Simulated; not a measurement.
# CuAu: random occupations of a lattice

This session takes CuAu and sets out to see how the arrangement of the elements on one lattice changes energy, volume and gap.

Method: DFT r2SCAN, scalar-relativistic, plane waves, PAW.

**1. The system as given**

The cell holds 20 atoms (Au10Cu10): a = 7.324 Å, b = 7.324 Å, c = 7.324 Å, α = 106.60°, β = 106.60°, γ = 115.38°.

The sites of an ideal fcc lattice, at a guessed lattice constant, take 10 Au, 10 Cu (sublattices apart by semicolons), with a shake of 0.02 Å. Warren-Cowley parameters of the first shell (negative: unlike neighbours preferred): Au-Cu +0.07. In a cell this small the draw can fall short of the order aimed at.

As a file:

```
Cu Au
1.0
    -5.87230    3.91487    1.95743
     5.87230    3.91487   -1.95743
    -1.95743   -3.91487   -5.87230
Cu Au
10 10
Direct
  0.14966 0.04905 0.69793
  0.25277 0.75147 0.49716
  0.59308 0.19547 0.79199
  0.65177 0.54756 0.70029
  0.69964 0.90025 0.60059
  0.29806 0.09897 0.40318
  0.80613 0.59685 0.39785
  0.84950 0.95116 0.30057
  0.49968 0.49903 0.00485
  0.95048 0.64825 0.09682
  0.04672 0.35108 0.89913
  0.10593 0.70548 0.80360
  0.54917 0.84962 0.90067
  0.20384 0.40689 0.60270
  0.35044 0.44736 0.29608
  0.39819 0.80038 0.19823
  0.99899 0.00223 0.99850
  0.75191 0.25294 0.50450
  0.44669 0.15078 0.09907
  0.90133 0.30215 0.20144
```

**2. Relaxing on a coarse mesh**

A cheap relaxation: coarse mesh, no symmetry, loose thresholds.

input.yaml

```yaml
crystal:
  lattice:
    - [-5.87230146, 3.91486764, 1.95743382]
    - [5.87230146, 3.91486764, -1.95743382]
    - [-1.95743382, -3.91486764, -5.87230146]
  atoms:
    - { symbol: Cu, position: [0.1496620927, 0.049047848, 0.6979258182] }
    - { symbol: Cu, position: [0.2527657291, 0.7514690154, 0.4971639723] }
    - { symbol: Cu, position: [0.5930755284, 0.1954679222, 0.7919928539] }
    - { symbol: Cu, position: [0.6517734407, 0.5475580872, 0.700293017] }
    - { symbol: Cu, position: [0.6996441198, 0.9002533023, 0.600587544] }
    - { symbol: Cu, position: [0.2980570761, 0.0989705286, 0.4031787953] }
    - { symbol: Cu, position: [0.8061329737, 0.5968460425, 0.3978547544] }
    - { symbol: Cu, position: [0.8494966712, 0.951157636, 0.3005687034] }
    - { symbol: Cu, position: [0.4996844571, 0.4990294504, 0.004845851] }
    - { symbol: Cu, position: [0.9504762006, 0.6482466816, 0.0968162028] }
    - { symbol: Au, position: [0.0467186239, 0.3510787258, 0.8991306943] }
    - { symbol: Au, position: [0.1059341572, 0.7054757078, 0.8036017099] }
    - { symbol: Au, position: [0.549174836, 0.8496151654, 0.9006659532] }
    - { symbol: Au, position: [0.2038441276, 0.4068901112, 0.6026995717] }
    - { symbol: Au, position: [0.3504361893, 0.4473599743, 0.2960784583] }
    - { symbol: Au, position: [0.3981927706, 0.8003849182, 0.1982322157] }
    - { symbol: Au, position: [0.9989920616, 0.0022339972, 0.9985041067] }
    - { symbol: Au, position: [0.7519111618, 0.2529426966, 0.504504109] }
    - { symbol: Au, position: [0.4466894796, 0.1507757325, 0.0990685762] }
    - { symbol: Au, position: [0.9013305657, 0.3021480215, 0.2014441857] }
  symmetry: { detect: false }
basis:
  ecutwfc: 500
kpoints:
  mp_grid: { grid: [2, 2, 2], shift: [0.5, 0.5, 0.5] }
hamiltonian:
  xc: r2scan
scf:
  occupations: { method: gaussian, width: 0.1 }
  lower_state_search: "off"
output:
  forces: true
  stress: true
  eigenvalues: true
relax:
  adjacent_minimum: "off"
  f_tol: 0.04
  max_steps: 50
  cell: { stress_tol: 0.3 }
```

Launch:

```
> dft run input.yaml --threads 4 --pin off --max-ram 9216MiB --backend cpu --events-out ev --progress --plain --runs-dir out
```

The program printed, shortened:

```text
Warning: RAYON_NUM_THREADS=4 ignored (pool sized by the plan → 4); use --threads N
[...]
Pseudopotentials: kind: paw
Pseudopotential: Cu, paw, valence charge 19, recommended cutoff 500 eV (meta_gga), Cu.paw
Pseudopotential: Au, paw, valence charge 19, recommended cutoff 500 eV (meta_gga), Au.paw
Functional definition: r2SCAN
[...]
Crystal: 20 atoms, lattice volume = 300.000 Å³
Basis set: ecut = 500 eV, 7623 PW (Γ), exchange–correlation on 216×216×216 points (64 copies of the dense FFT grid, shifted against one another)
Bands: 228, of which v1, the nominal top of the filled ones, is band 190 counted from 1 (189 counted from 0)
Symmetry: 1 space group operations
k-points: 4 of 8 (time reversal used)
[...]
SCF iter   1: F=-197944.577896 eV  HF=-197945.969622 eV  |F-HF|=1.39e0  |Δ(HF+E_count)|=         —  Δρ=3.09e-2  dr2=1.72e0  dr2_τ=6.50e-2  ethr=1.77e-3  ⟨swp⟩=5.0  Hψ=2768  notcnv=0  defer=65
[...]
relax step   1: F+E_penalty+E_count = -197945.72427158 eV  Δ(F+E_penalty+E_count) = +0.000e0 eV  max|allowed force component| = 1.728e0 eV/Å  Δτ_max = 0.0000 Å  P = -0.092 GPa  Ω = 300.000 Å³  (15 SCF iters, dr2 threshold 1.00e-7 eV, accepted)
[...]
relax step   2: F+E_penalty+E_count = -197946.84335523 eV  Δ(F+E_penalty+E_count) = -1.119e0 eV  max|allowed force component| = 6.026e-1 eV/Å  Δτ_max = 0.1952 Å  P = -1.342 GPa  Ω = 298.913 Å³  energy of the carried Pulay correction = +6.742e-4 eV  (15 SCF iters, dr2 threshold 2.00e-6 eV, accepted)
[...]
SCF iter   1: F=-197946.206911 eV  HF=-197940.493464 eV  |F-HF|=5.71e0  |Δ(HF+E_count)|=         —  Δρ=1.18e-2  dr2=8.83e-1  dr2_τ=1.82e1  ethr=2.32e-4  ⟨swp⟩=2.8  Hψ=4797  notcnv=0
[...]
```

**3. The output, continued: elements placed on the fcc lattice with like neighbours**

The log, continued, shortened:

```text
SCF iter   2: F=-197946.948233 eV  HF=-197947.142935 eV  |F-HF|=1.95e-1  |Δ(HF+E_count)|=    6.65e0  Δρ=8.31e-3  dr2=3.10e-1  dr2_τ=6.23e-3  ethr=2.32e-4  ⟨swp⟩=3.0  Hψ=1945  notcnv=0
[...]
relax step   3: F+E_penalty+E_count = -197947.10435937 eV  Δ(F+E_penalty+E_count) = -2.610e-1 eV  max|allowed force component| = 1.265e-1 eV/Å  Δτ_max = 0.1514 Å  P = -0.446 GPa  Ω = 295.976 Å³  energy of the carried Pulay correction = +2.508e-3 eV  (13 SCF iters, dr2 threshold 2.00e-6 [...]
relax step   5: F+E_penalty+E_count = -197947.21064164 eV  Δ(F+E_penalty+E_count) = -2.420e-2 eV  max|allowed force component| = 2.050e-2 eV/Å  Δτ_max = 0.0255 Å  P = -0.045 GPa  Ω = 294.784 Å³  energy of the carried Pulay correction = +3.257e-3 eV  (10 SCF iters, dr2 threshold 2.00e-6 [...]
SCF converged after 9 iterations
Free energy (F): -197947.210335 eV
[...]
E sigma→0 (E₀):  -197947.192682 eV
Entropy (-TS):   -0.035306 eV (-1.765 meV/atom)
Fermi energy:    18.265545 eV
[...]
--- Forces (eV/Å), atoms counted from 1 ---
  atom   1  Cu     0.01454467     0.01389075    -0.00506381
  atom   2  Cu    -0.00540084    -0.00306784     0.00133430
  atom   3  Cu     0.00511341    -0.00307987     0.02055872
  atom   4  Cu     0.00690998    -0.01104316     0.00806398
  atom   5  Cu     0.00010631    -0.00964835     0.00308453
  atom   6  Cu     0.00694524     0.00279507    -0.00467569
  atom   7  Cu    -0.00624729    -0.00841165     0.00673500
  atom   8  Cu    -0.00107004     0.01640510     0.00410484
[...]
--- Stress (GPa, compression-positive) ---
       -0.176256       0.001518       0.066344
        0.001518      -0.041170       0.066719
        0.066344       0.066719       0.052403
  P = ⅓ Tr σ = -0.0550 GPa (-0.550 kbar)
--- Band table (eV) ---
[...]
```

**4. The output, continued: elements placed on the fcc lattice with like neighbours**

Output, continued:

```text
  k-point 1: bands = ["-97.7600", "-97.7542", "-97.7297", "-97.7279", "-97.7271", "-97.7115", "-97.6884", "-97.6817", "-97.6786", "-97.6639", "-89.4883", "-89.4819", "-89.4606", "-89.4578", "-89.4547", "-89.4112", "-89.4074", "-89.4034", "-89.3978", "-89.3838", "-53.6177", "-53.6100", "-53.6045", "-53.5988", "-53.5917", "-53.5890", "-53.5824", "-53.5768", "-53.5747", "-53.5727", "-53.5667", "-53.5613", "-53.5572", "-53.5551", "-53.5462", "-53.5406", "-53.5385", "-53.5366", "-53.5336", "-53.5322", "-53.5308", "-53.5231", "-53.5210", "-53.5141", "-53.5087", "-53.5040", "-53.4992", "-53.4957", "-53.4916", "-53.4855", "-40.4376", "-40.4261", "-40.4044", "-40.3878", "-40.3770", "-40.3734", "-40.3575", "-40.3496", "-40.3416", "-40.3273", "-40.3192", "-40.3114", "-40.3025", "-40.2948", "-40.2899", "-40.2859", "-40.2789", "-40.2695", "-40.2617", "-40.2486", "-40.2406", "-40.2366", "-40.2290", "-40.2232", "-40.2111", "-40.2035", "-40.1966", "-40.1933", "-40.1828", "-40.1811", "9.3607", "10.8103", "10.9622", "11.0207", "11.1675", "11.6254", "11.6848", "11.7522", "11.8156", "11.8754", "11.9842", "12.0434", "12.1144", "12.1609", "12.2650", "12.4217", "12.4799", "12.5687", "12.6207", "12.6841", "12.8116", "12.8396", "12.9008", "12.9483", "13.0477", "13.1321", "13.2092", "13.2458", "13.2894", "13.3400", "13.4382", "13.4837", "13.5404", "13.5894", "13.6859", "13.7044", "13.7809", "13.8976", "13.9275", "14.0366", "14.1427", "14.1817", "14.2386", "14.3070", "14.3497", "14.4280", "14.4799", "14.5330", "14.5679", "14.6433", "14.7492", "14.7844", "14.8458", "14.8873", "14.9530", "14.9567", "15.0261", "15.1497", "15.1590", "15.2350", "15.3039", "15.3711", "15.4465", "15.4715", "15.5011", "15.5408", "15.5726", "15.6399", "15.6659", "15.7101", "15.7389", "15.7950", "15.8283", "15.8599", "15.8993", "15.9274", "15.9551", "16.0263", "16.0550", "16.0866", "16.1317", "16.1656", "16.2358", "16.2776", "16.3054", "16.3717", "16.4187", "16.4398", "16.4594", "16.4945", "16.5285", "16.5509", "16.5632", "16.5820", "16.5902", "16.6149", "16.6211", "16.6532", "16.6691", "16.6808", "16.6995", "16.7195", "16.7283", "16.7457", "16.7791", "17.2416", "17.3333", "17.3731", "17.4233", "17.5734", "20.3119", "20.5125", "20.6241", "20.8307", "20.9348", "21.0742", "21.2099", "21.2704", "21.3593", "21.6897", "22.3487", "22.5783", "22.7916", "23.0211", "23.2035", "23.3068", "23.6358", "24.0051", "24.4561", "24.8817", "26.4669", "26.9612", "27.1375", "27.4482", "27.7427", "28.4418", "28.6180", "28.7330", "28.8767", "29.0169", "29.0790", "29.2827", "29.4230", "29.6906", "29.8041", "30.0004", "30.2575", "30.5276"]
  k-point 2: bands = ["-97.7600", "-97.7542", "-97.7297", "-97.7279", "-97.7271", "-97.7115", "-97.6884", "-97.6817", "-97.6786", "-97.6639", "-89.4883", "-89.4819", "-89.4606", "-89.4578", "-89.4547", "-89.4112", "-89.4074", "-89.4035", "-89.3978", "-89.3838", "-53.6177", "-53.6100", "-53.6044", "-53.5988", "-53.5916", "-53.5890", "-53.5825", "-53.5768", "-53.5744", "-53.5729", "-53.5667", "-53.5613", "-53.5572", "-53.5549", "-53.5464", "-53.5405", "-53.5386", "-53.5366", "-53.5338", "-53.5320", "-53.5308", "-53.5232", "-53.5208", "-53.5141", "-53.5087", "-53.5040", "-53.4994", "-53.4956", "-53.4916", "-53.4855", "-40.4409", "-40.4260", "-40.3981", "-40.3908", "-40.3762", "-40.3719", "-40.3626", "-40.3510", "-40.3362", "-40.3265", "-40.3204", "-40.3092", "-40.3013", "-40.2946", "-40.2908", "-40.2864", "-40.2796", "-40.2718", "-40.2630", "-40.2475", "-40.2408", "-40.2336", "-40.2314", "-40.2242", "-40.2104", "-40.2036", "-40.2002", "-40.1920", "-40.1810", "-40.1804", "9.1253", "10.8860", "11.0513", "11.2995", "11.3857", "11.5076", "11.6021", "11.6486", "11.7226", "11.8709", "11.8938", "11.9854", "12.0614", "12.2250", "12.3169", "12.3495", "12.5319", "12.5698", "12.6151", "12.6864", "12.7558", "12.8214", "12.8663", "12.9209", "12.9745", "13.0502", "13.1207", "13.2229", "13.2443", "13.3220", "13.4812", "13.4864", "13.5852", "13.6081", "13.7219", "13.8219", "13.8911", "13.9411", "14.0535", "14.1282", "14.1946", "14.2713", "14.3255", "14.3562", "14.4309", "14.4838", "14.5406", "14.6198", "14.6652", "14.7049", "14.7522", "14.8349", "14.8829", "14.9124", "14.9555", "15.0041", "15.0720", "15.1401", "15.1931", "15.3015", "15.3889", "15.4446", "15.4580", "15.5211", "15.5651", "15.6109", "15.6276", "15.6581", "15.7088", "15.7271", "15.7616", "15.8111", "15.8403", "15.8645", "15.8861", "15.9213", "15.9518", "15.9917", "16.0144", "16.0407", "16.0884", "16.1143", "16.1678", "16.2140", "16.2382", "16.2865", "16.3409", "16.3545", "16.3982", "16.4217", "16.4770", "16.5035", "16.5252", "16.5585", "16.5707", "16.5864", "16.6050", "16.6116", "16.6288", "16.6547", "16.6803", "16.7434", "16.8006", "16.8937", "16.9535", "17.3106", "17.3724", "17.3988", "17.8796", "18.0176", "18.3825", "18.8307", "19.0281", "19.2162", "19.7159", "20.6177", "21.5940", "21.7524", "22.1821", "22.5563", "22.8424", "23.2904", "23.7989", "23.9881", "24.1523", "24.6583", "25.1074", "25.3317", "25.5508", "25.8284", "25.9843", "26.7463", "27.1059", "27.5293", "27.6336", "27.7820", "27.9408", "28.0420", "28.1615", "28.2723", "28.6443", "28.7350", "28.9698", "29.2157", "29.5185", "29.9129", "30.1213", "30.2608"]
  k-point 3: bands = ["-97.7600", "-97.7542", "-97.7297", "-97.7279", "-97.7271", "-97.7115", "-97.6884", "-97.6817", "-97.6786", "-97.6639", "-89.4883", "-89.4819", "-89.4606", "-89.4578", "-89.4547", "-89.4112", "-89.4074", "-89.4035", "-89.3978", "-89.3838", "-53.6177", "-53.6100", "-53.6044", "-53.5988", "-53.5917", "-53.5890", "-53.5825", "-53.5768", "-53.5744", "-53.5729", "-53.5667", "-53.5613", "-53.5572", "-53.5549", "-53.5464", "-53.5406", "-53.5386", "-53.5366", "-53.5336", "-53.5320", "-53.5309", "-53.5233", "-53.5208", "-53.5140", "-53.5086", "-53.5041", "-53.4994", "-53.4955", "-53.4916", "-53.4855", "-40.4414", "-40.4247", "-40.4032", "-40.3866", "-40.3803", "-40.3685", "-40.3564", "-40.3491", "-40.3379", "-40.3343", "-40.3200", "-40.3083", "-40.3036", "-40.2956", "-40.2898", "-40.2846", "-40.2790", "-40.2700", "-40.2619", "-40.2479", "-40.2415", "-40.2381", "-40.2275", "-40.2252", "-40.2102", "-40.2046", "-40.1975", "-40.1926", "-40.1824", "-40.1796", "9.1104", "10.9318", "11.0048", "11.3095", "11.4430", "11.4913", "11.5823", "11.6329", "11.7912", "11.8678", "11.9285", "12.0030", "12.0461", "12.1766", "12.3151", "12.4041", "12.4936", "12.5482", "12.6312", "12.6764", "12.7253", "12.7975", "12.8248", "12.9319", "12.9923", "13.0561", "13.1081", "13.1893", "13.2818", "13.3079", "13.4547", "13.4883", "13.5937", "13.6431", "13.7030", "13.8063", "13.8877", "13.9466", "14.0714", "14.1835", "14.2121", "14.2649", "14.3176", "14.3410", "14.4400", "14.5207", "14.5532", "14.5781", "14.6165", "14.6715", "14.7655", "14.7843", "14.8703", "14.9266", "14.9829", "15.0268", "15.1468", "15.2057", "15.2700", "15.3055", "15.3362", "15.4192", "15.4518", "15.5344", "15.5535", "15.5840", "15.6195", "15.6370", "15.6685", "15.7046", "15.7376", "15.8105", "15.8361", "15.8448", "15.8910", "15.9174", "15.9777", "16.0091", "16.0372", "16.0648", "16.0893", "16.1041", "16.1616", "16.2034", "16.2417", "16.2663", "16.3297", "16.3474", "16.4121", "16.4612", "16.4943", "16.5150", "16.5251", "16.5564", "16.5716", "16.5856", "16.5949", "16.6282", "16.6458", "16.6706", "16.6807", "16.7302", "16.8324", "16.8985", "16.9188", "17.2202", "17.2762", "17.4275", "17.6227", "18.3128", "18.3572", "18.7828", "18.9112", "19.1671", "20.0825", "20.8661", "21.2613", "21.7941", "22.1364", "22.3968", "22.5942", "23.7179", "23.8514", "24.1385", "24.3809", "24.6701", "24.9359", "25.6842", "25.6954", "25.9217", "25.9818", "26.7146", "26.9766", "27.1672", "27.4902", "27.6876", "27.7596", "27.8842", "28.0901", "28.2246", "28.3506", "28.6411", "28.9221", "29.1441", "29.5285", "29.7576", "29.8158", "30.0988"]
--- Relaxed structure (5 steps of the walk, 5 accepted, 1 SCFs on fresh bases) ---
  F+E_penalty+E_count = -197947.21033503 eV   max|allowed force component| = 2.056e-2 eV/Å   (the final SCF, on the basis selected at the relaxed cell)
  cell:  # Å, volume = 294.7840 Å³
    - [-5.911352683318441, 3.701718664059804, 1.9819966512966667]
    - [5.893911187875981, 3.7320431135310432, -2.0949700365665254]
    - [-1.9363053277722768, -3.627790475982415, -5.991409630043168]
  atoms:
    - { symbol: Cu, position: [0.13901671435344498, 0.027859541078423977, 0.6825667412526886] }
    - { symbol: Cu, position: [0.2536643731657683, 0.7630492043336614, 0.4995599501744762] }
    - { symbol: Cu, position: [0.582185627827484, 0.20694576370215628, 0.7896284626182983] }
    - { symbol: Cu, position: [0.6541683722604428, 0.5526840860833515, 0.7089113493080159] }
    - { symbol: Cu, position: [0.7129673318454364, 0.9023138583535226, 0.5956949104930498] }
    - { symbol: Cu, position: [0.2794958744549587, 0.07851661729552532, 0.39982011229457853] }
    - { symbol: Cu, position: [0.819025186430384, 0.6195998157485983, 0.39854730016725054] }
    - { symbol: Cu, position: [0.8495897846946064, 0.93885107892986, 0.30788625051214763] }
    - { symbol: Cu, position: [0.5252260287465323, 0.5244354324602146, 0.007833676958218039] }
    - { symbol: Cu, position: [0.9407120280850733, 0.6467389103833497, 0.10560120469990301] }
    - { symbol: Au, position: [0.04100061053329318, 0.33767120146262647, 0.8984239352191102] }
    - { symbol: Au, position: [0.0844860699099764, 0.6935194957063272, 0.7822368108142563] }
    - { symbol: Au, position: [0.5464625427112553, 0.8497336377258184, 0.8769556408761537] }
    - { symbol: Au, position: [0.21028459349800108, 0.3752490431026005, 0.6047437401608498] }
    - { symbol: Au, position: [0.38784952867703704, 0.4712960658395314, 0.3218241982194793] }
    - { symbol: Au, position: [0.395515459426364, 0.8030450653076786, 0.20284804228140393] }
    - { symbol: Au, position: [0.9937978974270227, -0.015146863657973242, 1.009070616108524] }
    - { symbol: Au, position: [0.724289437331344, 0.24431388339190574, 0.5034725661160193] }
    - { symbol: Au, position: [0.4520017773689394, 0.16712138972505647, 0.08250239710496969] }
    - { symbol: Au, position: [0.9122530239526356, 0.319154337727765, 0.21702918762060724] }
```

Run time: 4.6 min. Hardware: 4 threads of Arm Neoverse V2, shared host; peak memory 2.3 GiB.

The steps of the relaxation:

```
step  energy from step 1 (eV/cell)  largest force component (eV/Å)  pressure (GPa)  volume (Å³)
   1                        0.0000                          1.7280           -0.09       300.00
   2                       -1.1191                          0.6026           -1.34       298.91
   3                       -1.3801                          0.1265           -0.45       295.98
   4                       -1.4622                          0.0652            0.55       293.65
   5                       -1.4864                          0.0205           -0.04       294.78
   6                       -1.4861                          0.0206           -0.06       294.78
```

Step 1 is the start. Step 6 repeats the geometry before on a plane-wave basis chosen anew for that cell, so the energy can jump there without any move; the table keeps such jumps.

| input's cell | before | after | change |
| --- | --- | --- | --- |
| a (Å) | 7.324 | 7.251 | -1.0 % |
| b (Å) | 7.324 | 7.284 | -0.5 % |
| c (Å) | 7.324 | 7.267 | -0.8 % |
| α (°) | 106.60 | 103.55 | -3.05° |
| β (°) | 106.60 | 105.25 | -1.35° |
| γ (°) | 115.38 | 118.47 | +3.10° |
| volume (Å³/atom) | 15.00 | 14.74 | -1.7 % |

Largest move: Au14, 0.26 Å, apart from the change of the cell.

[end of part 1 of 2]
